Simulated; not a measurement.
# Manganese, hcp under BLYP: ground state and equation of state, part 2 of 2

The plan for manganese in the hcp structure: relax it, solve it on a dense k-mesh, then scale the cell to 7 volumes from 88 to 112 % of the relaxed one and try a fit of the equation of state. The start is antiferromagnetic (alternate layers). The k-meshes are 14×14×8 for the relaxation; 23×23×13 for the dense run; 16×16×9 for the volumes.

DFT, BLYP, plane waves (420 eV) with PAW, scalar-relativistic. Earlier steps stand in the parts before.

### Step 6. Volume × 0.96

Contents of input.yaml:

```yaml
crystal:
  lattice:
    - [2.4843059308, 0.0, 0.0]
    - [-1.2421529654, 2.1514720468, 0.0]
    - [0.0, 0.0, 4.0248087397]
  atoms:
    - { symbol: Mn, position: [0.3333333333, 0.6666666667, 0.25], spin: 0.682 }
    - { symbol: Mn, position: [0.6666666667, 0.3333333333, 0.75], spin: -0.682 }
hamiltonian:
  xc: blyp
  pseudopotentials:
    kind: paw
    paw:
      Mn: "pseudopotentials/Mn.paw"
basis:
  ecutwfc: 420
  fft_grid_basis: typed
kpoints:
  mp_grid: { grid: [16, 16, 9], shift: [0, 0, 0] }
magnetization:
  spin_polarized: true
scf:
  occupations: { method: fermi_dirac, width: 0.05 }
  lower_state_search: "off"
output:
  stress: true
  write_density: true
  write_potential: true
  elf: true
  volumetric_format: npy
```

The log of the run:

```text
Warning: RAYON_NUM_THREADS=2 ignored (pool sized by the plan → 2); use --threads N
Engine: dft, x86_64-unknown-linux-gnu
Pseudopotentials: kind: paw
Pseudopotential: Mn, paw, valence charge 15, recommended cutoff 420 eV (normal), <dir>
Functional definition: BLYP
  parameter beta = 0.0042
  parameter a = 0.04918
  parameter b = 0.132
  parameter c = 0.2533
  parameter d = 0.349
  exchange = b88_x(beta = beta)
  correlation = lyp_c(a = a, b = b, c = c, d = d)
Crystal: 2 atoms, lattice volume = 21.512 Å³
Basis set: ecut = 420 eV, 391 PW (Γ), exchange–correlation on 36×36×54 points (8 copies of the dense FFT grid, shifted against one another)
Bands: 20, of which v1, the nominal top of the filled ones, is band 15 counted from 1 (14 counted from 0)
Symmetry: 12 space group operations
Space group: P-6m2 (ITA 187), of the structure as read, at distance tolerance 2.8e-5 Å
Magnetic group: BNS 194.267 (UNI 1497), of the structure as read, at distance tolerance 2.8e-5 Å
k-points: 150 of 2304 (time reversal used)
Non-local potential: Mn, projectors of the file, l = 0: 3, l = 1: 2, l = 2: 3, l = 3: 1
PAW form: soft (Blöchl's): semilocal exchange-correlation on the pseudo side does not see the compensation charge
PAW frozen core: Mn, regenerated for the run's functional, and the local potential with it (the file was generated under x = pbe(κ = 0.804, μ = 0.2195149727645171), c = pbe(β = 0.06672455060314922))
PAW one-centre angular grid: Mn, 590 points (default); XC on 64 Gauss nodes
Initial density: superposition of atomic densities (chi_scale 0.1, normalization cell)
Starting moments: Σ|m| = 1.364 μB on 2 of 2 sites
Starting magnetic order: antiferromagnet; an inversion exchanges its spin sublattices: spin-degenerate at every k-point
Initial wavefunctions: pseudopotential atomic-orbital guess
Functional: x = b88, c = lyp
SCF iter   1: F=—  HF=-7812.443600 eV  |F-HF|=—  |Δ(HF+E_count)|=         —  Δρ=5.32e-2 (↑5.32e-2 ↓5.32e-2)  dr2=1.46e0  dr2_m=7.13e-2  M=-0.000 μB ∫|m|=0.995 μB  β_m=0.30  ethr=3.10e-3  ⟨swp⟩=3.5  Hψ=21791  notcnv=0
preconditioner: auto → none  [metal: Δε(μ)=0.016 eV  Ē_g=4.721 eV  σ=0.050 eV  W_gap=0.08  n_scr=2 (ndim 8)  ℏωp=30.0 eV  f_vac=0.000  D(μ)=2.26/eV (n_scr^D=34)  sad-step TF]
SCF iter   2: F=—  HF=-7812.095792 eV  |F-HF|=—  |Δ(HF+E_count)|=   3.48e-1  Δρ=2.24e-2 (↑2.24e-2 ↓2.24e-2)  dr2=2.38e-1  dr2_m=2.75e-2  M=0.000 μB ∫|m|=1.024 μB  β_m=0.30  ethr=3.10e-3  ⟨swp⟩=2.6  Hψ=11127  notcnv=0  defer=48
SCF iter   3: F=—  HF=-7812.019380 eV  |F-HF|=—  |Δ(HF+E_count)|=   7.64e-2  Δρ=9.30e-3 (↑9.30e-3 ↓9.30e-3)  dr2=9.19e-3  dr2_m=1.16e-2  M=0.000 μB ∫|m|=1.041 μB  β_m=0.30  ethr=7.93e-4  ⟨swp⟩=2.0  Hψ=9298  notcnv=0  defer=48
SCF iter   4: F=—  HF=-7812.023633 eV  |F-HF|=—  |Δ(HF+E_count)|=   4.25e-3  Δρ=6.46e-3 (↑6.46e-3 ↓6.34e-3)  dr2=6.53e-4  dr2_m=7.82e-3  M=-0.000 μB ∫|m|=1.029 μB  β_m=0.30  ethr=3.06e-5  ⟨swp⟩=2.9  Hψ=13666  notcnv=0  defer=48
SCF iter   5: F=—  HF=-7812.026786 eV  |F-HF|=—  |Δ(HF+E_count)|=   3.15e-3  Δρ=5.80e-3 (↑4.75e-3 ↓5.80e-3)  dr2=1.07e-3  dr2_m=5.26e-3  M=0.001 μB ∫|m|=1.019 μB  β_m=0.30  ethr=2.18e-6  ⟨swp⟩=2.5  Hψ=10293  notcnv=0  defer=48
SCF iter   6: F=—  HF=-7812.028244 eV  |F-HF|=—  |Δ(HF+E_count)|=   1.46e-3  Δρ=4.65e-3 (↑4.65e-3 ↓4.10e-3)  dr2=5.65e-4  dr2_m=3.60e-3  M=-0.000 μB ∫|m|=1.009 μB  β_m=0.30  ethr=2.18e-6  ⟨swp⟩=1.3  Hψ=6265  notcnv=0  defer=48
SCF iter   7: F=—  HF=-7812.029570 eV  |F-HF|=—  |Δ(HF+E_count)|=   1.33e-3  Δρ=3.60e-3 (↑3.60e-3 ↓3.59e-3)  dr2=3.31e-6  dr2_m=2.55e-3  M=0.000 μB ∫|m|=1.000 μB  β_m=0.30  ethr=1.88e-6  ⟨swp⟩=2.2  Hψ=10195  notcnv=0  defer=48
SCF iter   8: F=—  HF=-7812.030101 eV  |F-HF|=—  |Δ(HF+E_count)|=   5.31e-4  Δρ=3.05e-3 (↑3.04e-3 ↓3.05e-3)  dr2=5.92e-6  dr2_m=1.83e-3  M=0.000 μB ∫|m|=0.992 μB  β_m=0.30  ethr=1.10e-8  ⟨swp⟩=2.4  Hψ=10987  notcnv=0  defer=48
SCF iter   9: F=—  HF=-7812.030468 eV  |F-HF|=—  |Δ(HF+E_count)|=   3.67e-4  Δρ=2.60e-3 (↑2.60e-3 ↓2.60e-3)  dr2=3.37e-6  dr2_m=1.34e-3  M=0.000 μB ∫|m|=0.984 μB  β_m=0.30  ethr=1.10e-8  ⟨swp⟩=2.4  Hψ=10834  notcnv=0  defer=48
SCF iter  10: F=—  HF=-7812.030708 eV  |F-HF|=—  |Δ(HF+E_count)|=   2.40e-4  Δρ=2.25e-3 (↑2.25e-3 ↓2.25e-3)  dr2=7.73e-7  dr2_m=9.97e-4  M=0.000 μB ∫|m|=0.977 μB  β_m=0.30  ethr=1.10e-8  ⟨swp⟩=2.2  Hψ=10680  notcnv=0  defer=48
Mixer restart at iter 10: flushing history
spin-set hold released at iteration 10 (site moments contracting): the magnetisation degrees of freedom join the quasi-Newton model from the next iteration; the mixer history was flushed
SCF iter  11: F=—  HF=-7812.030866 eV  |F-HF|=—  |Δ(HF+E_count)|=   1.58e-4  Δρ=1.97e-3 (↑1.97e-3 ↓1.97e-3)  dr2=5.15e-7  dr2_m=7.64e-4  M=0.000 μB ∫|m|=0.971 μB  β_m=0.33  ethr=2.58e-9  ⟨swp⟩=2.7  Hψ=11026  notcnv=0  defer=48
SCF iter  12: F=—  HF=-7812.031184 eV  |F-HF|=—  |Δ(HF+E_count)|=   3.18e-4  Δρ=1.27e-3 (↑1.17e-3 ↓1.27e-3)  dr2=3.60e-6  dr2_m=2.93e-4  M=0.000 μB ∫|m|=0.945 μB  β_m=0.54  ethr=1.72e-9  ⟨swp⟩=3.2  Hψ=15127  notcnv=0  defer=48
SCF iter  13: F=—  HF=-7812.032348 eV  |F-HF|=—  |Δ(HF+E_count)|=   1.16e-3  Δρ=5.76e-3 (↑5.76e-3 ↓4.40e-3)  dr2=2.96e-2  dr2_m=1.26e-4  M=-0.004 μB ∫|m|=0.903 μB  β_m=0.20  ethr=1.72e-9  ⟨swp⟩=3.7  Hψ=16451  notcnv=0  defer=48  recentre
SCF iter  14: F=—  HF=-7812.031306 eV  |F-HF|=—  |Δ(HF+E_count)|=   1.04e-3  Δρ=1.03e-3 (↑4.23e-4 ↓1.03e-3)  dr2=1.43e-4  dr2_m=9.79e-5  M=0.000 μB ∫|m|=0.916 μB  β_m=0.19  ethr=1.72e-9  ⟨swp⟩=4.3  Hψ=17372  notcnv=0  defer=48
SCF iter  15: F=—  HF=-7812.031427 eV  |F-HF|=—  |Δ(HF+E_count)|=   1.21e-4  Δρ=6.03e-4 (↑4.40e-4 ↓6.03e-4)  dr2=1.44e-5  dr2_m=5.22e-5  M=0.000 μB ∫|m|=0.873 μB  β_m=0.72  ethr=1.72e-9  ⟨swp⟩=3.1  Hψ=14108  notcnv=0  defer=45
SCF iter  16: F=—  HF=-7812.031532 eV  |F-HF|=—  |Δ(HF+E_count)|=   1.04e-4  Δρ=5.51e-4 (↑3.82e-4 ↓5.51e-4)  dr2=1.10e-5  dr2_m=4.21e-5  M=0.000 μB ∫|m|=0.853 μB  β_m=0.42  ethr=1.72e-9  ⟨swp⟩=3.0  Hψ=12748  notcnv=0  defer=45
SCF iter  17: F=—  HF=-7812.031647 eV  |F-HF|=—  |Δ(HF+E_count)|=   1.15e-4  Δρ=2.86e-4 (↑2.78e-4 ↓2.86e-4)  dr2=1.42e-6  dr2_m=1.52e-5  M=0.000 μB ∫|m|=0.799 μB  β_m=0.59  ethr=1.72e-9  ⟨swp⟩=3.2  Hψ=13725  notcnv=0  defer=44
SCF iter  18: F=—  HF=-7812.031717 eV  |F-HF|=—  |Δ(HF+E_count)|=   7.05e-5  Δρ=8.40e-5 (↑8.40e-5 ↓8.13e-5)  dr2=2.63e-7  dr2_m=1.25e-6  M=0.000 μB ∫|m|=0.731 μB  β_m=0.52  ethr=1.72e-9  ⟨swp⟩=3.5  Hψ=15554  notcnv=0  defer=41
SCF iter  19: F=—  HF=-7812.031724 eV  |F-HF|=—  |Δ(HF+E_count)|=   6.74e-6  Δρ=2.45e-5 (↑2.45e-5 ↓2.40e-5)  dr2=1.73e-8  dr2_m=1.08e-7  M=0.000 μB ∫|m|=0.707 μB  β_m=0.76  ethr=3.33e-10  ⟨swp⟩=7.7  Hψ=47402  notcnv=0
iter 20 did not close the SCF: its close was put off for a magnetic moment that had not settled (scf_convergence_deferred on its scf_iter line)
SCF iter  20: F=-7812.031724 eV  HF=-7812.031724 eV  |F-HF|=7.19e-10  |Δ(HF+E_count)|=   5.58e-7  Δρ=2.98e-6 (↑2.83e-6 ↓2.98e-6)  dr2=1.67e-9  dr2_m=9.69e-10  M=0.000 μB ∫|m|=0.698 μB  β_m=0.88  ethr=5.75e-11  ⟨swp⟩=9.9  Hψ=48827  notcnv=0
SCF iter  21: F=-7812.031724 eV  HF=-7812.031724 eV  |F-HF|=7.15e-10  |Δ(HF+E_count)|=   1.16e-9  Δρ=2.87e-6 (↑1.21e-6 ↓2.87e-6)  dr2=1.00e-9  dr2_m=7.58e-10  M=-0.000 μB ∫|m|=0.697 μB  ethr=5.55e-12  ⟨swp⟩=4.8  Hψ=33431  notcnv=0
SCF 1 converged in 21 iterations: F = -7812.031724 eV  dr2 = 1.00e-9
SCF converged after 21 iterations
Magnetization: -0.0000 μB (15.0000 up, 15.0000 down)
Absolute magnetization: 0.6972 μB (∫|ρ↑−ρ↓|, with the PAW one-centre terms)
Spin contamination: 0.0977 ħ² per cell (⟨S²⟩ above its minimum at these occupations)
Per-site moments (μB) at R_I (Å): [(0.3342412789589581, 1.01938673892552), (-0.33424159941168363, 1.01938673892552)]
Free energy (F): -7812.031724 eV
Harris-Foulkes:  -7812.031724 eV  (|F-HF|=7.15e-10)
Internal energy: -7812.011182 eV  (E = F + TS)
E sigma→0 (E₀):  -7812.021453 eV
Entropy (-TS):   -0.020543 eV (-10.271 meV/atom)
Fermi energy:    20.641531 eV
--- Per-component energies (eV) ---
  E_band       = -298.507504
  E_kinetic    = 618.855906
  E_local      = -3135.153254  (includes V_loc(G=0)·N_el)
  E_nonlocal   = 472.865742
  E_hartree    = 1311.278561
  E_xc         = -227.933262
  E_vxc        = -291.475149  (∫ρ·V_xc dr)
  E_paw        = -2612.924285  (= ΣΔE_a)
  E_vpaw       = -586.157970  (= ΣTr[D̂ρ^β])
  E_aug_tail   = -0.000018  (compensation charges beyond the density's cutoff)
  E_ewald      = -4239.025337
  E_core_change = 0.024765  (= ΣΔE_core)
  E_smearing   = -0.020543  (= −TS)
  E_closure    = -0.000000  (closes the sum)
  Σ components = -7812.031724   (vs F -7812.031724, Δ=0.00e0)
--- Stress (GPa, compression-positive) ---
        9.417338       0.000000       0.000000
        0.000000       9.417338       0.000000
        0.000000       0.000000       8.383230
  P = ⅓ Tr σ = 9.0726 GPa (90.726 kbar)
--- Band table (eV; the first three rows and the last of 300) ---
  k-point 0 ↑: bands = ["-58.4480", "-58.0416", "-27.5398", "-26.9409", "-26.9409", "-26.6442", "-26.5955", "-26.5955", "12.6196", "16.2530", "19.6560", "19.6571", "19.6571", "20.1807", "20.1807", "20.6568", "20.6568", "21.5938", "22.2875", "22.2875"]
  k-point 1 ↑: bands = ["-58.4462", "-58.0436", "-27.5199", "-26.9399", "-26.9399", "-26.6655", "-26.5965", "-26.5965", "12.7524", "16.2402", "19.6056", "19.6157", "19.6157", "20.1212", "20.1212", "20.7724", "20.7724", "21.2023", "22.2824", "22.2824"]
  k-point 2 ↑: bands = ["-58.4413", "-58.0486", "-27.4647", "-26.9375", "-26.9375", "-26.7243", "-26.5990", "-26.5990", "13.1408", "16.1579", "19.4663", "19.5433", "19.5433", "19.9837", "19.9837", "20.3539", "21.0374", "21.0374", "22.2516", "22.2516"]
  k-point 149 ↓: bands = ["-58.3186", "-57.9446", "-27.4200", "-27.3585", "-27.3098", "-26.9991", "-26.8601", "-26.7025", "17.6174", "17.7676", "18.1214", "18.2096", "19.0094", "19.1915", "20.5757", "20.8160", "22.2837", "22.3784", "27.8894", "28.2571"]
```

Run time: 8.9 s. Hardware: 2 threads of Intel Xeon 6975P-C (Granite Rapids), shared host; peak memory 0.47 GiB.

Density in a lattice plane of the grid's cell (edges 2.48 and 4.02 Å, at 0.333 of the third edge), which holds Mn. It is the smooth density of the valence electrons, not physical close to the nuclei.

Values in e/Å³, 12 rows by 8 columns:
```
 0.40  0.31  0.32  0.50  1.31  2.51  2.14  0.94
 0.68  0.36  0.41  1.19  6.04 13.45 11.16  3.77
 0.94  0.40  0.48  1.86 10.68 24.09 19.95  6.55
 0.68  0.36  0.41  1.18  5.96 13.27 11.00  3.72
 0.40  0.31  0.32  0.50  1.34  2.59  2.20  0.96
 0.33  0.31  0.31  0.34  0.42  0.50  0.48  0.39
 0.40  0.47  0.47  0.39  0.34  0.33  0.33  0.35
 0.68  1.14  1.10  0.62  0.39  0.33  0.33  0.41
 0.94  1.81  1.73  0.84  0.43  0.33  0.34  0.47
 0.68  1.15  1.11  0.63  0.39  0.33  0.33  0.41
 0.40  0.47  0.46  0.39  0.34  0.33  0.33  0.35
 0.32  0.30  0.31  0.34  0.40  0.46  0.44  0.37
```
Columns run along the first of these edges and rows up along the second, over one cell in 8 and 12 even steps from the bottom left corner. Atoms in the plane (fractional): Mn at (0.67, 0.75).

Spin density (up less down) in a lattice plane of the grid's cell (edges 2.48 and 4.02 Å, at 0.333 of the third edge), which holds Mn.

Values in e/Å³, 12 rows by 8 columns:
```
-0.01  0.00  0.00 -0.02 -0.05 -0.06 -0.06 -0.04
-0.02  0.00 -0.01 -0.03 -0.17 -0.37 -0.31 -0.11
-0.01  0.00 -0.01 -0.02 -0.20 -0.60 -0.46 -0.10
-0.02  0.00 -0.01 -0.03 -0.18 -0.38 -0.32 -0.12
-0.01  0.00  0.00 -0.02 -0.05 -0.06 -0.06 -0.04
 0.00  0.01  0.00  0.00 -0.01 -0.01 -0.01 -0.01
 0.01  0.02  0.02  0.01  0.00  0.00  0.00  0.00
 0.02  0.03  0.03  0.01  0.00  0.00  0.00  0.01
 0.01  0.02  0.02  0.01  0.00  0.00  0.00  0.00
 0.02  0.03  0.03  0.01  0.00  0.00  0.00  0.01
 0.01  0.02  0.02  0.01  0.00  0.00  0.00  0.00
 0.00  0.00  0.00  0.00 -0.01 -0.01 -0.01 -0.01
```
Columns run along the first of these edges and rows up along the second, over one cell in 8 and 12 even steps from the bottom left corner. Atoms in the plane (fractional): Mn at (0.67, 0.75).

### Step 7. Volume × 1.0

Edit input.yaml of step 6 so:

```diff
@@ -2,5 +2,5 @@
   lattice:
-    - [2.4843059308, 0.0, 0.0]
-    - [-1.2421529654, 2.1514720468, 0.0]
-    - [0.0, 0.0, 4.0248087397]
+    - [2.5183417483, 0.0, 0.0]
+    - [-1.2591708741, 2.1809479295, 0.0]
+    - [0.0, 0.0, 4.079949958]
   atoms:
@@ -26,5 +26 @@
   stress: true
-  write_density: true
-  write_potential: true
-  elf: true
-  volumetric_format: npy
```

The log of the run (excerpt; [...] marks lines left out):

```text
Warning: RAYON_NUM_THREADS=2 ignored (pool sized by the plan → 2); use --threads N
[...]
[... 3 set-up lines as earlier in the session ...]
[...]
Crystal: 2 atoms, lattice volume = 22.409 Å³
Basis set: ecut = 420 eV, 415 PW (Γ), exchange–correlation on 36×36×60 points (8 copies of the dense FFT grid, shifted against one another)
[...]
Spin contamination: 0.3215 ħ² per cell (⟨S²⟩ above its minimum at these occupations)
Per-site moments (μB) at R_I (Å): [(0.6765911446532052, 1.0333526762866105), (-0.6765977094424082, 1.0333526762866105)]
Free energy (F): -7812.055509 eV
[...]
E sigma→0 (E₀):  -7812.045421 eV
Entropy (-TS):   -0.020177 eV (-10.089 meV/atom)
Fermi energy:    19.694142 eV
[...]
--- Stress (GPa, compression-positive) ---
       -0.046037      -0.000000      -0.000000
       -0.000000      -0.046037       0.000000
       -0.000000       0.000000      -0.121692
  P = ⅓ Tr σ = -0.0713 GPa (-0.713 kbar)
```

It took 7.5 s on 2 threads of Intel Xeon 6975P-C (Granite Rapids), shared host; peak memory 0.45 GiB.

### Step 8. Volume × 1.04

Edit input.yaml of step 7 so:

```diff
@@ -2,5 +2,5 @@
   lattice:
-    - [2.5183417483, 0.0, 0.0]
-    - [-1.2591708741, 2.1809479295, 0.0]
-    - [0.0, 0.0, 4.079949958]
+    - [2.5514816243, 0.0, 0.0]
+    - [-1.2757408121, 2.209647904, 0.0]
+    - [0.0, 0.0, 4.1336396671]
   atoms:
@@ -26 +26,5 @@
   stress: true
+  write_density: true
+  write_potential: true
+  elf: true
+  volumetric_format: npy
```

The log of the run (excerpt; [...] marks lines left out):

```text
Warning: RAYON_NUM_THREADS=2 ignored (pool sized by the plan → 2); use --threads N
[...]
[... 3 set-up lines as earlier in the session ...]
[...]
Crystal: 2 atoms, lattice volume = 23.305 Å³
Basis set: ecut = 420 eV, 463 PW (Γ), exchange–correlation on 36×36×60 points (8 copies of the dense FFT grid, shifted against one another)
[...]
Free energy (F): -7812.035629 eV
[...]
E sigma→0 (E₀):  -7812.025742 eV
Entropy (-TS):   -0.019774 eV (-9.887 meV/atom)
Fermi energy:    18.841268 eV
[...]
--- Stress (GPa, compression-positive) ---
       -7.047093       0.000000       0.000000
        0.000000      -7.047093       0.000000
        0.000000       0.000000      -6.088522
  P = ⅓ Tr σ = -6.7276 GPa (-67.276 kbar)
--- Band table (eV; the first three rows and the last of 300) ---
[... band rows left out ...]
[...]
```

Run time: 11 s. Hardware: 2 threads of Intel Xeon 6975P-C (Granite Rapids), shared host; peak memory 0.47 GiB.

### Step 9. Volume × 1.08

Edit input.yaml of step 8 so:

```diff
@@ -2,5 +2,5 @@
   lattice:
-    - [2.5514816243, 0.0, 0.0]
-    - [-1.2757408121, 2.209647904, 0.0]
-    - [0.0, 0.0, 4.1336396671]
+    - [2.5837822891, 0.0, 0.0]
+    - [-1.2918911445, 2.2376211002, 0.0]
+    - [0.0, 0.0, 4.1859697751]
   atoms:
@@ -26,5 +26 @@
   stress: true
-  write_density: true
-  write_potential: true
-  elf: true
-  volumetric_format: npy
```

The log of the run (excerpt; [...] marks lines left out):

```text
Warning: RAYON_NUM_THREADS=2 ignored (pool sized by the plan → 2); use --threads N
[...]
[... 3 set-up lines as earlier in the session ...]
[...]
Crystal: 2 atoms, lattice volume = 24.201 Å³
Basis set: ecut = 420 eV, 463 PW (Γ), exchange–correlation on 36×36×60 points (8 copies of the dense FFT grid, shifted against one another)
[...]
Spin contamination: 0.7618 ħ² per cell (⟨S²⟩ above its minimum at these occupations)
Per-site moments (μB) at R_I (Å): [(1.2009632079666055, 1.0602049325307443), (-1.200935428041612, 1.0602049325307443)]
Free energy (F): -7811.983088 eV
[...]
E sigma→0 (E₀):  -7811.972630 eV
Entropy (-TS):   -0.020915 eV (-10.458 meV/atom)
Fermi energy:    18.064019 eV
[...]
--- Stress (GPa, compression-positive) ---
      -12.467734       0.000000      -0.000000
        0.000000     -12.467734       0.000000
       -0.000000       0.000000     -10.502533
  P = ⅓ Tr σ = -11.8127 GPa (-118.127 kbar)
```

Wall time 7.9 s (2 threads of Intel Xeon 6975P-C (Granite Rapids), shared host); peak memory 0.46 GiB.

### Step 10. Volume × 1.12

Edit input.yaml of step 9 so:

```diff
@@ -2,5 +2,5 @@
   lattice:
-    - [2.5837822891, 0.0, 0.0]
-    - [-1.2918911445, 2.2376211002, 0.0]
-    - [0.0, 0.0, 4.1859697751]
+    - [2.6152949349, 0.0, 0.0]
+    - [-1.3076474674, 2.264911852, 0.0]
+    - [0.0, 0.0, 4.2370232186]
   atoms:
```

The log of the run (excerpt; [...] marks lines left out):

```text
Warning: RAYON_NUM_THREADS=2 ignored (pool sized by the plan → 2); use --threads N
[...]
[... 3 set-up lines as earlier in the session ...]
[...]
Crystal: 2 atoms, lattice volume = 25.098 Å³
Basis set: ecut = 420 eV, 525 PW (Γ), exchange–correlation on 36×36×60 points (8 copies of the dense FFT grid, shifted against one another)
[...]
Spin contamination: 1.0037 ħ² per cell (⟨S²⟩ above its minimum at these occupations)
Per-site moments (μB) at R_I (Å): [(1.4659534604317022, 1.0731355353521674), (-1.466168603981969, 1.0731355353521674)]
Free energy (F): -7811.907010 eV
[...]
E sigma→0 (E₀):  -7811.894437 eV
Entropy (-TS):   -0.025145 eV (-12.572 meV/atom)
Fermi energy:    17.356093 eV
[...]
--- Stress (GPa, compression-positive) ---
      -15.681479       0.000000       0.000000
        0.000000     -15.681479       0.000000
        0.000000       0.000000     -13.353766
  P = ⅓ Tr σ = -14.9056 GPa (-149.056 kbar)
```

Run time: 10 s. Hardware: 2 threads of Intel Xeon 6975P-C (Granite Rapids), shared host; peak memory 0.45 GiB.

### Step 11. The equation of state

All volumes keep the relaxed shape and fractional coordinates.

| V (Å³/atom) | E − lowest (meV/atom) | P from the stress (GPa) | largest moment (μB) |
| --- | --- | --- | --- |
| 9.860 | 138.2 | 38.90 | 0.00 |
| 10.308 | 54.2 | 21.99 | 0.00 |
| 10.756 | 12.0 | 9.07 | 0.33 |
| 11.204 | 0.0 | -0.07 | 0.68 |
| 11.652 | 9.8 | -6.73 | 0.97 |
| 12.101 | 36.4 | -11.81 | 1.20 |
| 12.549 | 75.5 | -14.91 | 1.47 |

No single fit is made: the magnetic state changes along the curve.

### Step 12. What came out

This closing draws on all 2 parts.

| quantity | value |
| --- | --- |
| space group (spins left aside) | P6_3/mmc (No. 194) |
| conventional cell | a = 2.518 Å, c = 4.080 Å (c/a = 1.620) |
| volume | 11.204 Å³/atom |
| shortest distance | 2.505 Å |
| gap on the mesh | none (levels filled in part) |
| magnetic state | antiferromagnetic, up to 0.68 μB per atom |
| relative to alpha-Mn (A12), ferrimagnetic | +80 meV/atom |

**Reading.** From the guessed start the volume shrank by 4.6 % in 6 steps. Against the reference form of manganese (alpha-Mn (A12), ferrimagnetic, computed apart with the same settings) it stands 80 meV/atom higher. It ends antiferromagnetic, with up to 0.68 μB per atom. Levels at the Fermi energy are filled in part, as in a metal. Relaxation kept the symmetry; phonons were not checked.
